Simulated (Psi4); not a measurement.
# CAM-B3LYP/def2-SVP run of C2H4Br2 (SMILES BrCCBr)

What is the vertical singlet–triplet gap of C2H4Br2 at CAM-B3LYP/def2-SVP? The job is set up through a QCSchema input.

The results are computed with Psi4 1.11.

1 further run of the same task is left out (set aside as unsound or not needed).

### Step 1. The molecule

C2H4Br2: 8 atoms, total charge 0, spin state singlet. SMILES: `BrCCBr`. The shape is that of a PBE0-D4/def2-TZVP optimisation. This is a higher conformer, about 8 kJ/mol above the lowest found by a separate search.

Bond lengths: Br1–C2 1.938 Å, C2–C3 1.501 Å, C3–Br4 1.938 Å, C2–H5 1.091 Å, C2–H6 1.088 Å, C3–H7 1.088 Å, C3–H8 1.090 Å. Some angles: Br1–C2–C3 113.0°, C2–C3–Br4 113.0°, Br1–C2–H5 105.8°, Br1–C2–H6 106.6°, C3–C2–H5 109.6°, C3–C2–H6 112.0°, C2–C3–H7 112.0°, C2–C3–H8 109.6°, Br4–C3–H7 106.6°, Br4–C3–H8 105.8°.

### Step 2. Energy and gradient at CAM-B3LYP/def2-SVP

Input file input.json:

```json
{
 "schema_name": "qcschema_input",
 "schema_version": 1,
 "molecule": {
  "schema_name": "qcschema_molecule",
  "schema_version": 2,
  "symbols": ["Br", "C", "C", "Br", "H", "H", "H", "H"],
  "geometry": [-4.03815576, 0.38304749, -1.26762828, -0.85888052, 1.13855999, 0.38626002, 1.20659013, -0.67803373, -0.3050018, 0.65649086, -4.04250213, 1.03330224, -0.34411913, 3.03754577, -0.22657816, -1.23588089, 1.145363, 2.40694416, 1.40538932, -0.88174621, -2.34061478, 2.99086954, -0.03703863, 0.5022892],
  "molecular_charge": 0,
  "molecular_multiplicity": 1,
  "fix_symmetry": "c1",
  "fix_com": true,
  "fix_orientation": true
 },
 "driver": "gradient",
 "model": {
  "method": "cam-b3lyp",
  "basis": "def2-SVP"
 },
 "keywords": {
  "puream": true,
  "e_convergence": 1e-09,
  "d_convergence": 1e-08,
  "scf_type": "pk",
  "dft_radial_points": 99,
  "dft_spherical_points": 590,
  "scf_properties": ["WIBERG_LOWDIN_INDICES", "MAYER_INDICES", "LOWDIN_CHARGES"]
 }
}
```

Command:

```
$ psi4 --qcschema input.json -n 1 --memory 1600MB
```

stdout:

```text
[...]
  Running in c1 symmetry.
[...]
  Nuclear repulsion =  454.333054278565953
[...]
  Multiplicity = 1
[...]
  Nalpha       = 43
  Nbeta        = 43
[...]
    Number of basis functions: 112
[...]
   @RKS iter   1: -5225.91142982664678   -2.62645e+00   1.62603e-02 DIIS/ADIIS
[...]
   @RKS iter  10: -5226.44691544184298   -2.72848e-11   8.93836e-09 DIIS
[...]
    Orbital Energies [Eh]
    ---------------------
    Doubly Occupied:
       1A   -482.848715     2A   -482.848702     3A    -62.524851
       4A    -62.524840     5A    -56.359138     6A    -56.359130
       7A    -56.355333     8A    -56.355325     9A    -56.355266
      10A    -56.355251    11A    -10.327908    12A    -10.327825
      13A     -8.754182    14A     -8.754167    15A     -6.589802
      16A     -6.589799    17A     -6.576277    18A     -6.576276
      19A     -6.576000    20A     -6.575997    21A     -2.705819
      22A     -2.705817    23A     -2.702058    24A     -2.702057
      25A     -2.701835    26A     -2.701835    27A     -2.691211
      28A     -2.691210    29A     -2.691210    30A     -2.691209
      31A     -0.933531    32A     -0.869640    33A     -0.791545
      34A     -0.689276    35A     -0.559142    36A     -0.546513
[...]
  @RKS Final Energy: -5226.44691544184298
   => Energetics <=
    Nuclear Repulsion Energy =            454.3330542785659532
    One-Electron Energy =               -8175.5277819430793897
    Two-Electron Energy =                2646.6665856424306185
    DFT Exchange-Correlation Energy =    -151.9187734197599013
    Empirical Dispersion Energy =           0.0000000000000000
    VV10 Nonlocal Energy =                  0.0000000000000000
    Total Energy =                      -5226.4469154418429753
[...]
 Multipole Moments:
 ------------------------------------------------------------------------------------
     Multipole            Electronic (a.u.)      Nuclear  (a.u.)        Total (a.u.)
 ------------------------------------------------------------------------------------
 L = 1.  Multiply by 2.5417464519 to convert [e a0] to [Debye]
 Dipole X            :        114.1077081         -113.4557550            0.6519531
 Dipole Y            :        122.7738490         -122.0536309            0.7202181
 Dipole Z            :          7.4269819           -7.3718217            0.0551602
 Magnitude           :                                                    0.9730362
[...]
  -Total Gradient:
     Atom            X                  Y                   Z
    ------   -----------------  -----------------  -----------------
       1        0.002459299844     0.000015919762     0.000945726506
       2        0.003163297281     0.001428645745     0.004461236809
       3        0.001474558977     0.003650766218    -0.004100068744
       4       -0.000163953284     0.002537895514    -0.000758311507
       5       -0.001628067026    -0.004801462120     0.000749447798
       6        0.000114876685    -0.000408150559    -0.005687051437
       7       -0.000850842355    -0.000399161891     0.005679765335
       8       -0.004570938402    -0.002026414170    -0.001290896976
[...]
```

The result, in JSON:

```text
{
 "driver": "gradient",
 "model": {
  "method": "cam-b3lyp",
  "basis": "def2-SVP"
 },
 "success": true,
 "return_result": [0.0024592998443671854, 1.5919761587854936e-05, 0.0009457265059436767, 0.0031632972805832466, 0.0014286457452868766, 0.0044612368094445725, 0.001474558976871227, 0.003650766217578247, -0.004100068743701796, -0.0001639532840294576, 0.0025378955142029563, -0.0007583115065711299, -0.001628067026420446, -0.004801462120068267, 0.000749447798169961, 0.00011487668475951979, -0.0004081505594364244, -0.0056870514374989245, -0.0008508423553136649, -0.0003991618907091925, 0.005679765335409814, -0.004570938402378932, -0.0020264141700854915, -0.001290896976451253],
 "properties": {
  "calcinfo_nbasis": 112,
  "calcinfo_nmo": 112,
  "calcinfo_nalpha": 43,
  "calcinfo_nbeta": 43,
  "calcinfo_natom": 8,
  "nuclear_repulsion_energy": 454.33305427856595,
  "return_energy": -5226.446915441843,
  "return_gradient": [0.0024592998443671854, 1.5919761587854936e-05, 0.0009457265059436767, 0.0031632972805832466, 0.0014286457452868766, 0.0044612368094445725, 0.001474558976871227, 0.003650766217578247, -0.004100068743701796, -0.0001639532840294576, 0.0025378955142029563, -0.0007583115065711299, -0.001628067026420446, -0.004801462120068267, 0.000749447798169961, 0.00011487668475951979, -0.0004081505594364244, -0.0056870514374989245, -0.0008508423553136649, -0.0003991618907091925, 0.005679765335409814, -0.004570938402378932, -0.0020264141700854915, -0.001290896976451253],
  "scf_one_electron_energy": -8175.527781943079,
  "scf_two_electron_energy": 2646.6665856424306,
  "scf_xc_energy": -151.9187734197599,
  "scf_dipole_moment": [0.6519530985964508, 0.7202180551466881, 0.05516021007744154],
  "scf_total_energy": -5226.446915441843,
  "scf_total_gradient": [0.0024592998443671854, 1.5919761587854936e-05, 0.0009457265059436767, 0.0031632972805832466, 0.0014286457452868766, 0.0044612368094445725, 0.001474558976871227, 0.003650766217578247, -0.004100068743701796, -0.0001639532840294576, 0.0025378955142029563, -0.0007583115065711299, -0.001628067026420446, -0.004801462120068267, 0.000749447798169961, 0.00011487668475951979, -0.0004081505594364244, -0.0056870514374989245, -0.0008508423553136649, -0.0003991618907091925, 0.005679765335409814, -0.004570938402378932, -0.0020264141700854915, -0.001290896976451253],
  "scf_iterations": 10
 }
}
```

Wall time 38 s (1 thread of Intel Xeon Platinum 8488C (Sapphire Rapids), shared host); peak memory 0.81 GiB.

### Step 3. The triplet: a single-point energy at UCAM-B3LYP/def2-SVP

Input file c2h4br2.json:

```json
{
  "schema_name": "qcschema_input",
  "schema_version": 1,
  "molecule": {
    "schema_name": "qcschema_molecule",
    "schema_version": 2,
    "symbols": ["Br", "C", "C", "Br", "H", "H", "H", "H"],
    "geometry": [-4.03815576, 0.38304749, -1.26762828, -0.85888052, 1.13855999, 0.38626002, 1.20659013, -0.67803373, -0.3050018, 0.65649086, -4.04250213, 1.03330224, -0.34411913, 3.03754577, -0.22657816, -1.23588089, 1.145363, 2.40694416, 1.40538932, -0.88174621, -2.34061478, 2.99086954, -0.03703863, 0.5022892],
    "molecular_charge": 0,
    "molecular_multiplicity": 3,
    "fix_symmetry": "c1"
  },
  "driver": "energy",
  "model": {
    "method": "cam-b3lyp",
    "basis": "def2-SVP"
  },
  "keywords": {
    "reference": "uks",
    "puream": true,
    "e_convergence": 1e-09,
    "d_convergence": 1e-08,
    "scf_type": "pk",
    "dft_radial_points": 99,
    "dft_spherical_points": 590,
    "maxiter": 200,
    "scf_properties": ["LOWDIN_CHARGES", "DIPOLE", "WIBERG_LOWDIN_INDICES"]
  }
}
```

Command:

```
$ psi4 --qcschema c2h4br2.json -n 1 --memory 1600MB
```

stdout:

```text
[...]
  Running in c1 symmetry.
[...]
  Nuclear repulsion =  454.333054278566010
[...]
  Multiplicity = 3
[...]
  Nalpha       = 44
  Nbeta        = 42
[...]
    Number of basis functions: 112
[...]
   @UKS iter   1: -5225.65677594831322   -2.37180e+00   1.62272e-02 DIIS/ADIIS
[...]
   @UKS iter  30: -5226.21559397746660   -6.54836e-11   8.12589e-09 DIIS
[...]
   @S^2 Observed:                2.004727006E+00
[...]
    Orbital Energies [Eh]
    ---------------------
    Alpha Occupied:
       1A   -482.876862     2A   -482.876836     3A    -62.551998
       4A    -62.551974     5A    -56.385915     6A    -56.385890
       7A    -56.384630     8A    -56.384603     9A    -56.381866
      10A    -56.381844    11A    -10.284282    12A    -10.284178
      13A     -8.782439    14A     -8.782412    15A     -6.614052
      16A     -6.614027    17A     -6.611302    18A     -6.611280
      19A     -6.602083    20A     -6.602062    21A     -2.732351
      22A     -2.732327    23A     -2.731973    24A     -2.731948
      25A     -2.724899    26A     -2.724876    27A     -2.723073
      28A     -2.723052    29A     -2.721393    30A     -2.721371
      31A     -0.936151    32A     -0.893723    33A     -0.799562
      34A     -0.681551    35A     -0.546264    36A     -0.536785
[...]
  @UKS Final Energy: -5226.21559397746660
   => Energetics <=
    Nuclear Repulsion Energy =            454.3330542785660100
    One-Electron Energy =               -8174.0560604093680013
    Two-Electron Energy =                2645.4247912453452045
    DFT Exchange-Correlation Energy =    -151.9173790920094973
    Empirical Dispersion Energy =           0.0000000000000000
    VV10 Nonlocal Energy =                  0.0000000000000000
    Total Energy =                      -5226.2155939774665967
[...]
 Multipole Moments:
 ------------------------------------------------------------------------------------
     Multipole            Electronic (a.u.)      Nuclear  (a.u.)        Total (a.u.)
 ------------------------------------------------------------------------------------
 L = 1.  Multiply by 2.5417464519 to convert [e a0] to [Debye]
 Dipole X            :         -6.4287420            6.7820223            0.3532803
 Dipole Y            :         -7.1024921            7.4924095            0.3899173
 Dipole Z            :         -0.5439938            0.5739329            0.0299391
 Magnitude           :                                                    0.5270094
[...]
```

The result, in JSON:

```text
{
 "driver": "energy",
 "model": {
  "method": "cam-b3lyp",
  "basis": "def2-SVP"
 },
 "success": true,
 "return_result": -5226.215593977467,
 "properties": {
  "calcinfo_nbasis": 112,
  "calcinfo_nmo": 112,
  "calcinfo_nalpha": 44,
  "calcinfo_nbeta": 42,
  "calcinfo_natom": 8,
  "nuclear_repulsion_energy": 454.333054278566,
  "return_energy": -5226.215593977467,
  "scf_one_electron_energy": -8174.056060409368,
  "scf_two_electron_energy": 2645.424791245345,
  "scf_xc_energy": -151.9173790920095,
  "scf_dipole_moment": [0.35328030696036006, 0.38991734141122514, 0.029939099696409843],
  "scf_total_energy": -5226.215593977467,
  "scf_iterations": 30
 }
}
```

It took 75 s on 1 thread of Intel Xeon Platinum 8488C (Sapphire Rapids), shared host; peak memory 0.8 GiB.

### Step 4. What came out

At CAM-B3LYP/def2-SVP:

| quantity | value |
| --- | --- |
| singlet: total energy | -5226.44692 Eh |
| singlet: dipole moment | 2.47 D |
| singlet: HOMO energy | -9.01 eV |
| singlet: LUMO energy | 1.08 eV |
| singlet: HOMO–LUMO gap | 10.09 eV |
| singlet: largest force on an atom | 0.296 eV/Å |
| triplet: total energy | -5226.21559 Eh |
| triplet: dipole moment | 1.34 D |
| triplet: HOMO energy (highest over α and β) | -2.95 eV |
| triplet: ⟨S²⟩ | 2.005 |
| vertical energy of the triplet above the singlet | 6.295 eV |

**Reading.** At this shape the triplet lies 6.29 eV (145 kcal/mol) above the singlet. The largest force (singlet) is 0.30 eV/Å: the shape isn't a stationary point for this species at this level.
